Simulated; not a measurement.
# ZrBr2Cl: properties of a relaxed candidate

Aim: for this structure of ZrBr2Cl, compute bands, density of states and charges.

Computed with an electronic-structure code (DFT PBE, scalar-relativistic, plane waves, PAW, unless a step's input says otherwise).

1 further run of the same task is left out (set aside as unsound or not needed).

## Step 1: The system as given

The structure is hexagonal, space group P6/mmm (No. 191). The conventional cell has a = 3.628 Å, b = 3.628 Å, c = 12.532 Å, α = 90.00°, β = 90.00°, γ = 120.00°. Zr (site symmetry 6/mmm) is surrounded by 2 Br at 2.46 Å. Br (site symmetry 6mm) is surrounded by 1 Zr at 2.46 Å. Around Cl (site symmetry 6/mmm) lie 6 Cl at 3.63 Å and 2 Br at 3.81 Å.

Coordinates:

```xyz
4
Lattice="3.6276 0.0000 0.0000 -1.8138 3.1416 0.0000 0.0000 0.0000 12.5323" Properties=species:S:1:pos:R:3 pbc="T T T"
Zr    0.0000    0.0000    0.0000
Br    0.0000    0.0000   10.0713
Br    0.0000    0.0000    2.4610
Cl    0.0000    0.0000    6.2662
```

The cell was relaxed beforehand at this level, from a generated guess; it is a trial structure. At a tolerance of 0.05 Å it has space group P6/mmm (No. 191); it has 35.71 Å³/atom, an uncorrected energy of -0.20 eV/atom over the elements.

## Step 2: Electronic structure at the relaxed geometry

Contents of input.yaml:

```yaml
crystal:
  lattice:
    - [3.627617784, 0.0, 0.0]
    - [-1.813808892, 3.1416091562, 0.0]
    - [0.0, 0.0, 12.5323243365]
  atoms:
    - { symbol: Zr, position: [0.0, 0.0, 0.0] }
    - { symbol: Br, position: [0.0, 0.0, 0.8036292622] }
    - { symbol: Br, position: [0.0, 0.0, 0.1963707378] }
    - { symbol: Cl, position: [0.0, 0.0, 0.5] }
basis:
  ecutwfc: 420
kpoints:
  mp_grid: { grid: [15, 15, 4] }
  band_path:
    path:
      - [[0.0, 0.0, 0.0], [0.5, 0.0, 0.0], [0.33333333, 0.33333333, 0.0], [0.0, 0.0, 0.0], [0.0, 0.0, 0.5], [0.5, 0.0, 0.5], [0.33333333, 0.33333333, 0.5], [0.0, 0.0, 0.5]]
      - [[0.5, 0.0, 0.5], [0.5, 0.0, 0.0]]
      - [[0.33333333, 0.33333333, 0.5], [0.33333333, 0.33333333, 0.0]]
    npoints: 14
hamiltonian:
  xc: pbe
scf:
  occupations: { method: gaussian, width: 0.1 }
  n_extra_bands: 10
output:
  forces: true
  stress: true
  eigenvalues: true
  populations: true
  dos: { projected: true, de: 0.02, nscf_kmesh: { grid: [23, 23, 6] } }
  bader: true
```

Command:

```console
dft run input.yaml --threads 1 --pin off --max-ram 2048MiB --backend cpu --events-out ev --progress --plain --runs-dir out
```

The program printed:

```text
Warning: RAYON_NUM_THREADS=1 ignored (pool sized by the plan → 1); use --threads N
scf.n_extra_bands = 10 over 17 filled bands (N_el = 33.0): the run solves 27 bands
Engine: dft, x86_64-unknown-linux-gnu
Pseudopotentials: kind: paw
Pseudopotential: Zr, paw, valence charge 12, recommended cutoff 420 eV (normal), Zr.paw
Pseudopotential: Br, paw, valence charge 7, recommended cutoff 420 eV (normal), Br.paw
Pseudopotential: Cl, paw, valence charge 7, recommended cutoff 420 eV (normal), Cl.paw
Functional definition: PBE
  parameter kappa = 0.804
  parameter beta = 0.06672455060314922
  exchange = pbe_x(kappa = kappa, mu = beta*pi^2/3)
  correlation = pbe_c(beta = beta)
Crystal: 4 atoms, lattice volume = 142.825 Å³
Basis set: ecut = 420 eV, 2765 PW (Γ), exchange–correlation on 50×50×180 points (8 copies of the dense FFT grid, shifted against one another)
Bands: 27, of which v1, the nominal top of the filled ones, is band 17 counted from 1 (16 counted from 0)
Symmetry: 24 space group operations
Space group: P6/mmm (ITA 191), of the structure as read, at distance tolerance 5.2e-5 Å
k-points: 81 of 900
Non-local potential: Zr, projectors of the file, l = 0: 3, l = 1: 2, l = 2: 2, l = 3: 2
Non-local potential: Br, projectors of the file, l = 0: 2, l = 1: 2, l = 2: 2
Non-local potential: Cl, projectors of the file, l = 0: 2, l = 1: 2, l = 2: 2
PAW form: soft (Blöchl's): semilocal exchange-correlation on the pseudo side does not see the compensation charge
PAW one-centre angular grid: Zr, 590 points (default); XC on 64 Gauss nodes
PAW one-centre angular grid: Br, 110 points (default); XC on 64 Gauss nodes
PAW one-centre angular grid: Cl, 110 points (default); XC on 64 Gauss nodes
Initial density: superposition of atomic densities (neutral atoms: chi_scale 0, normalization atom), corrected by the library's trained network
Initial wavefunctions: pseudopotential atomic-orbital guess
Functional: x = pbe(κ = 0.804, μ = 0.2195149727645171), c = pbe(β = 0.06672455060314922)
SCF iter   1: F=—  HF=-10830.446551 eV  |F-HF|=—  |Δ(HF+E_count)|=         —  Δρ=4.78e-3  dr2=6.08e-2  ethr=1.77e-3  ⟨swp⟩=6.5  Hψ=11861  notcnv=0  defer=68
preconditioner: auto → LDOS  [metal: Δε(μ)=0.048 eV  Ē_g=10.006 eV  σ=0.100 eV  W_gap=0.26  n_scr=26 (ndim 8)  ℏωp=15.5 eV  f_vac=0.120  D(μ)=3.73/eV (n_scr^D=26)  β→1.0]
SCF iter   2: F=—  HF=-10830.444090 eV  |F-HF|=—  |Δ(HF+E_count)|=   2.46e-3  Δρ=3.61e-3  dr2=8.97e-2  ethr=1.84e-4  ⟨swp⟩=2.0  Hψ=4351  notcnv=0  defer=333
SCF iter   3: F=—  HF=-10830.437341 eV  |F-HF|=—  |Δ(HF+E_count)|=   6.75e-3  Δρ=1.77e-3  dr2=3.12e-2  ethr=1.84e-4  ⟨swp⟩=2.0  Hψ=2831  notcnv=0  defer=333
SCF iter   4: F=—  HF=-10830.434865 eV  |F-HF|=—  |Δ(HF+E_count)|=   2.48e-3  Δρ=7.17e-4  dr2=4.71e-3  ethr=9.45e-5  ⟨swp⟩=1.0  Hψ=2043  notcnv=0  defer=275
SCF iter   5: F=—  HF=-10830.434489 eV  |F-HF|=—  |Δ(HF+E_count)|=   3.77e-4  Δρ=1.97e-4  dr2=4.15e-4  ethr=1.43e-5  ⟨swp⟩=1.0  Hψ=1751  notcnv=0  defer=275
SCF iter   6: F=—  HF=-10830.434467 eV  |F-HF|=—  |Δ(HF+E_count)|=   2.15e-5  Δρ=3.60e-5  dr2=5.56e-6  ethr=1.26e-6  ⟨swp⟩=1.3  Hψ=1835  notcnv=0  defer=265
SCF iter   7: F=—  HF=-10830.434467 eV  |F-HF|=—  |Δ(HF+E_count)|=   2.10e-7  Δρ=2.14e-5  dr2=2.73e-6  ethr=1.69e-8  ⟨swp⟩=2.0  Hψ=2549  notcnv=0  defer=230
SCF iter   8: F=—  HF=-10830.434467 eV  |F-HF|=—  |Δ(HF+E_count)|=   1.72e-7  Δρ=5.78e-6  dr2=2.09e-7  ethr=8.29e-9  ⟨swp⟩=1.1  Hψ=1781  notcnv=0  defer=230
SCF iter   9: F=-10830.434467 eV  HF=-10830.434467 eV  |F-HF|=2.42e-8  |Δ(HF+E_count)|=   2.05e-8  Δρ=2.35e-6  dr2=2.80e-8  ethr=3.03e-10  ⟨swp⟩=10.7  Hψ=10231  notcnv=0
SCF 1 converged in 9 iterations: F = -10830.434467 eV  dr2 = 2.80e-8
NSCF: frozen V_eff on 129 k-points
NSCF: frozen V_eff on 224 k-points
SCF converged after 9 iterations
Free energy (F): -10830.434467 eV
Harris-Foulkes:  -10830.434467 eV  (|F-HF|=2.42e-8)
Internal energy: -10830.413625 eV  (E = F + TS)
E sigma→0 (E₀):  -10830.424046 eV
Entropy (-TS):   -0.020842 eV (-5.211 meV/atom)
Fermi energy:    2.012241 eV
--- Per-component energies (eV) ---
  E_band       = -311.505832
  E_kinetic    = 752.914411
  E_local      = -2517.352314  (includes V_loc(G=0)·N_el)
  E_nonlocal   = 249.462869
  E_hartree    = 908.025072
  E_xc         = -792.281480
  E_vxc        = -512.596005  (∫ρ·V_xc dr)
  E_paw        = -8106.235454  (= ΣΔE_a)
  E_vpaw       = -99.991427  (= ΣTr[D̂ρ^β])
  E_aug_tail   = 0.000115  (compensation charges beyond the density's cutoff)
  E_ewald      = -1324.946844
  E_smearing   = -0.020842  (= −TS)
  E_closure    = -0.000000  (closes the sum)
  Σ components = -10830.434467   (vs F -10830.434467, Δ=0.00e0)
--- Forces (eV/Å), atoms counted from 1 ---
  atom   1  Zr    -0.00000000    -0.00000000     0.00000000
  atom   2  Br     0.00000000    -0.00000000    -0.00033176
  atom   3  Br     0.00000000    -0.00000000     0.00033176
  atom   4  Cl     0.00000000    -0.00000000     0.00000000
  max |Σ_I F_I| component: 2.89e-19 eV/Å
--- Stress (GPa, compression-positive) ---
       -0.002049       0.000000       0.000000
        0.000000      -0.002049       0.000000
        0.000000       0.000000       0.006228
  P = ⅓ Tr σ = 0.0007 GPa (0.007 kbar)
--- Band table (eV; the first three rows and the last of 81) ---
  k-point 0: bands = ["-47.4782", "-25.4675", "-25.4157", "-25.4157", "-12.5385", "-12.1985", "-10.7785", "-2.0551", "-0.5179", "-0.4794", "1.0927", "1.0927", "1.3999", "1.6263", "1.6263", "2.3393", "2.3393", "2.8590", "2.8590", "5.0931", "5.0931", "7.2541", "7.6303", "9.6916", "10.7443", "11.4668", "12.1351"]
  k-point 1: bands = ["-47.4782", "-25.4675", "-25.4157", "-25.4157", "-12.5381", "-12.1991", "-10.7782", "-2.0685", "-0.4944", "-0.4607", "1.0924", "1.0924", "1.3556", "1.6270", "1.6270", "2.3387", "2.3387", "2.8590", "2.8590", "5.0934", "5.0934", "7.1825", "7.8610", "9.6979", "10.2065", "11.9758", "12.1352"]
  k-point 2: bands = ["-47.4782", "-25.4675", "-25.4157", "-25.4157", "-12.5377", "-12.1997", "-10.7779", "-2.0815", "-0.4893", "-0.4224", "1.0922", "1.0922", "1.3099", "1.6278", "1.6278", "2.3381", "2.3381", "2.8590", "2.8590", "5.0937", "5.0937", "7.1417", "8.1037", "9.7043", "9.8026", "12.0977", "12.1353"]
  k-point 80: bands = ["-47.4579", "-25.5579", "-25.5579", "-25.4347", "-11.9716", "-11.6324", "-10.3935", "-1.2638", "-1.0304", "-1.0304", "-0.6775", "-0.6775", "0.4022", "1.0157", "1.0157", "1.8276", "2.4507", "2.4507", "3.8024", "3.8024", "5.7829", "8.2825", "8.2825", "10.1264", "11.7219", "11.7219", "12.2037"]
--- Löwdin populations: 4 sites ---
  site symbol       q [e]
     0     Zr     11.5902
     1     Br      7.0639
     2     Br      7.0639
     3     Cl      7.1518
  spilling = 0.003944 (of n_electrons = 33.000000)
--- Bader charges: 4 sites ---
  site symbol  charge [e]  shift [e]
     0     Zr      1.0751     0.0007
     1     Br     -0.4630     0.0003
     2     Br     -0.4630     0.0003
     3     Cl     -0.1492     0.0000
  estimated error of the sums over rays = 4.2e-4 e
```

Wall time 50 s (1 thread of Intel Xeon 6975P-C (Granite Rapids), shared host); peak memory 0.76 GiB.

By site:

```
atom  Löwdin electrons  Bader charge (e)  Bader volume (Å³)
 Zr1             11.59             +1.08               25.4
 Br2              7.06             -0.46               35.0
 Br3              7.06             -0.46               35.0
 Cl4              7.15             -0.15               38.7
```

bands.tsv at the labelled points (eV, zero at the Fermi level; the bands nearest the Fermi level):

```tsv
point	band 13	band 14	band 15	band 16	band 17	band 18	band 19	band 20
Γ	-0.61	-0.39	-0.39	0.33	0.33	0.85	0.85	3.08
M	-1.51	-1.20	-1.05	-0.17	-0.07	1.26	2.31	2.71
K	-1.69	-0.99	-0.99	-0.11	0.44	0.44	1.79	1.79
Γ	-0.61	-0.39	-0.39	0.33	0.33	0.85	0.85	3.08
A	-0.70	-0.38	-0.38	0.33	0.33	0.85	0.85	3.08
L	-1.52	-1.20	-1.05	-0.24	-0.07	1.26	2.31	2.71
H	-1.61	-1.00	-1.00	-0.18	0.44	0.44	1.79	1.79
A	-0.70	-0.38	-0.38	0.33	0.33	0.85	0.85	3.08
L	-1.52	-1.20	-1.05	-0.24	-0.07	1.26	2.31	2.71
M	-1.51	-1.20	-1.05	-0.17	-0.07	1.26	2.31	2.71
H	-1.61	-1.00	-1.00	-0.18	0.44	0.44	1.79	1.79
K	-1.69	-0.99	-0.99	-0.11	0.44	0.44	1.79	1.79
```

States per cell in windows of 1 eV, from dos.tsv and pdos.tsv (zero at the Fermi level):

| from | to | total | Zr 4d | Br 4p | Cl 3p |
| --- | --- | --- | --- | --- | --- |
| -4 | -3 | 3.99 | 0.58 | 3.06 | 0.01 |
| -3 | -2 | 2.95 | 0.45 | 2.21 | 0.02 |
| -2 | -1 | 5.85 | 0.85 | 3.57 | 1.27 |
| -1 | 0 | 6.15 | 0.75 | 1.37 | 3.83 |
| 0 | 1 | 2.50 | 1.34 | 0.11 | 0.85 |
| 1 | 2 | 2.43 | 1.79 | 0.40 | 0.00 |
| 2 | 3 | 2.93 | 2.30 | 0.51 | 0.00 |
| 3 | 4 | 1.03 | 0.75 | 0.07 | 0.00 |
| 4 | 5 | 0.53 | 0.25 | 0.05 | 0.00 |
| 5 | 6 | 1.22 | 0.32 | 0.17 | 0.00 |

A further 14 or so states lie below the table's range.

## Step 3: A run with other settings

Contents of input.yaml:

```yaml
crystal:
  lattice:
    - [3.627617784, 0.0, 0.0]
    - [-1.813808892, 3.1416091562, 0.0]
    - [0.0, 0.0, 12.5323243365]
  atoms:
    - { symbol: Zr, position: [0.0, 0.0, 0.0] }
    - { symbol: Br, position: [0.0, 0.0, 0.8036292622] }
    - { symbol: Br, position: [0.0, 0.0, 0.1963707378] }
    - { symbol: Cl, position: [0.0, 0.0, 0.5] }
basis:
  ecutwfc: 420
kpoints:
  mp_grid: { grid: [15, 15, 4] }
hamiltonian:
  xc: pbe
scf:
  occupations: { method: gaussian, width: 0.1 }
  max_iter: 2
output:
  forces: true
  eigenvalues: true
  stress: true
```

Command:

```console
dft run input.yaml --threads 1 --pin off --max-ram 2048MiB --backend cpu --events-out ev --progress --plain --runs-dir out
```

The program printed:

```text
Warning: RAYON_NUM_THREADS=1 ignored (pool sized by the plan → 1); use --threads N
[... 10 set-up lines as earlier in the session ...]
Crystal: 4 atoms, lattice volume = 142.825 Å³
Basis set: ecut = 420 eV, 2765 PW (Γ), exchange–correlation on 50×50×180 points (8 copies of the dense FFT grid, shifted against one another)
Bands: 21, of which v1, the nominal top of the filled ones, is band 17 counted from 1 (16 counted from 0)
[... 2 set-up lines as earlier in the session ...]
k-points: 81 of 900
[... 10 set-up lines as earlier in the session ...]
SCF iter   1: F=—  HF=-10830.446817 eV  |F-HF|=—  |Δ(HF+E_count)|=         —  Δρ=4.83e-3  dr2=5.91e-2  ethr=1.77e-3  ⟨swp⟩=5.1  Hψ=19262  notcnv=0
preconditioner: auto → LDOS  [metal: Δε(μ)=0.048 eV  Ē_g=6.441 eV  σ=0.100 eV  W_gap=0.26  n_scr=26 (ndim 8)  ℏωp=15.5 eV  f_vac=0.120  D(μ)=3.73/eV (n_scr^D=26)  β→1.0]
SCF iter   2: F=—  HF=-10830.442598 eV  |F-HF|=—  |Δ(HF+E_count)|=   4.22e-3  Δρ=3.35e-3  dr2=6.63e-2  ethr=1.79e-4  ⟨swp⟩=4.0  Hψ=12159  notcnv=0
Error: did not converge after 2 iterations: dr2 = 6.63e-2 (threshold 1.00e-7), under the density mixer `msr1`, which `scf.mixing.algorithm: auto` chose by the deck's other keys (type `scf.mixing.algorithm: msr1` to keep it); raise `scf.max_iter`, which need not help a stalled SCF, or adjust the mixing (`scf.mixing`) or, under a smearing, its width (`scf.occupations.width`, in either direction: another width is another result); this SCF holds its density and magnetisation to the symmetry operations that it keeps, and cannot end on a state that breaks one of them: if the state sought breaks one, re-run with `crystal.symmetry.detect: false`, without `crystal.symmetry.time_reversal: true`, on a non-collinear deck whose state breaks time reversal, with `crystal.symmetry.time_reversal: false` beside it (there exact exchange or a DFT+U term alone can polarise the run; a magnetic state wants starting moments), where the deck allows it (that run may end on another state, and need not converge either); this run sums exchange and correlation on more points than the dense box has (`basis.xc_grid`), where a deck that converges on the dense box may not converge: try another level (where the key is left out runs that use forces, runs that use the stress, dielectric runs by a finite field, finite-displacement phonons, runs of phonons.displacement_patterns under a GGA or a meta-GGA, phonons by method: dfpt, dielectric runs by the response, runs on support functions, runs on PAW files under a meta-GGA or a hybrid on one, runs at kind: all_electron or under a hybrid on a GGA, runs under a text's formulas of a gradient, and runs on PAW files that evaluate rPW86 or Becke's exchange or LYP's correlation can take a finer level, which can go by the root key accuracy; a number is taken as typed), or, where it is served, `1`, the dense box, on which forces and the stress change with where the atoms sit on the grid; a lower level also moves a field's Born charges, by the response (dielectric, § Limitations, in the input reference) or by a finite field; under a meta-GGA, try another mixer (`scf.mixing.algorithm: anderson` or `broyden`); mind that the stability of the state on which such a run converges can go unchecked at the default of `scf.lower_state_search`; see `basis.xc_grid`, Limitations — the other mixer that `auto` picks from is left to try (`scf.mixing.algorithm: broyden`); it can need more iterations, either can converge an SCF that the other leaves open, and the two can end on different states; the input reference at `scf.mixing.algorithm` says more, and from which start to try it
```

It took 5.5 s on 1 thread of Intel Xeon 6975P-C (Granite Rapids), shared host; peak memory 0.49 GiB.

Residual by cycle in both runs. The quantity is the density residual dr2, in eV.

```
cycle  this run   step 2
    1    0.0591   0.0608
    2    0.0663   0.0897
    3         -   0.0312
    4         -  0.00471
    5         -   4.2e-4
    6         -   5.6e-6
    7         -   2.7e-6
    8         -   2.1e-7
    9         -   2.8e-8
```

## Step 4: Diagnosis

The SCF did not converge in 2 cycles. The density residual dr2 stood at 0.0663 eV (threshold 1.0e-7). Nothing that it prints is a result.

The suspect setting: scf.max_iter is 2. The cap on SCF cycles is too low for this system: the loop was cut off before the input and output densities agreed.

Fix: delete scf.max_iter (the default then holds).

## Step 5: Results

| quantity | value |
| --- | --- |
| gap | none (metal) |
| states at the Fermi level | 3.90 per eV per cell |
| Bader charges | Zr +1.08, Br -0.46, Cl -0.15 e |

In words: There is no gap at this level. Of the projected weight within 0.25 eV of the Fermi level, the largest part is Cl 3p (83 %). Charge transfer between the atoms is strong (Bader charges up to 1.1 e). Spin polarisation is off in the runs that give these values; a magnetic solution could lie lower.
